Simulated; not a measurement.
# BiSbSe3: the cost of one run

Program: an electronic-structure code. Level of theory: DFT PBE, scalar-relativistic, plane waves, PAW. These are calculated values, not measurements.

**1. Starting point**

It takes space group Pm-3m (No. 221, cubic). The conventional cell has a = 5.471 Å, b = 5.471 Å, c = 5.471 Å, α = 90.00°, β = 90.00°, γ = 90.00°. Sb (site symmetry m-3m) has 12 Se at 3.87 Å as nearest neighbours. Bi (site symmetry m-3m) is surrounded by 6 Se at 2.74 Å. Se (site symmetry 4/mmm) has 2 Bi at 2.74 Å and 4 Sb at 3.87 Å as nearest neighbours.

Coordinates:

```cif
data_structure
_symmetry_space_group_name_H-M 'Pm-3m'
_symmetry_Int_Tables_number 221
_cell_length_a 5.4707
_cell_length_b 5.4707
_cell_length_c 5.4707
_cell_angle_alpha 90.000
_cell_angle_beta 90.000
_cell_angle_gamma 90.000
_cell_volume 163.73
loop_
_atom_site_label
_atom_site_type_symbol
_atom_site_symmetry_multiplicity
_atom_site_Wyckoff_symbol
_atom_site_fract_x
_atom_site_fract_y
_atom_site_fract_z
_atom_site_occupancy
Sb1 Sb 1 b 0.50000 0.50000 0.50000 1
Bi1 Bi 1 a 0.00000 0.00000 0.00000 1
Se1 Se 3 d 0.50000 0.00000 0.00000 1
```

Recipe of the guess: random cell by space group and Wyckoff sites (Pm-3m, No. 221). Lengths come from tabulated atomic sizes and are only a guess.

**2. The guess as it stands, on a coarse mesh**

Input file input.yaml:

```yaml
crystal:
  lattice:
    - [5.47074138, 0.0, 0.0]
    - [0.0, 5.47074138, 0.0]
    - [0.0, 0.0, 5.47074138]
  atoms:
    - { symbol: Sb, position: [0.5, 0.5, 0.5] }
    - { symbol: Bi, position: [0.0, 0.0, 0.0] }
    - { symbol: Se, position: [0.5, 0.0, 0.0] }
    - { symbol: Se, position: [0.0, 0.5, 0.0] }
    - { symbol: Se, position: [0.0, 0.0, 0.5] }
basis:
  ecutwfc: 420
kpoints:
  mp_grid: { grid: [4, 4, 4] }
hamiltonian:
  xc: pbe
scf:
  occupations: { method: gaussian, width: 0.1 }
  lower_state_search: "off"
output:
  forces: true
  stress: true
  eigenvalues: true
```

Started as:

```sh
$ dft run input.yaml --threads 1 --pin off --max-ram 2560MiB --backend cpu --events-out ev --progress --plain --runs-dir out
```

Q: Estimate wall time and peak memory on 1 thread of Intel Xeon Platinum 8488C (Sapphire Rapids), shared host.

About 3.9 s, with a peak of 0.5 GiB.
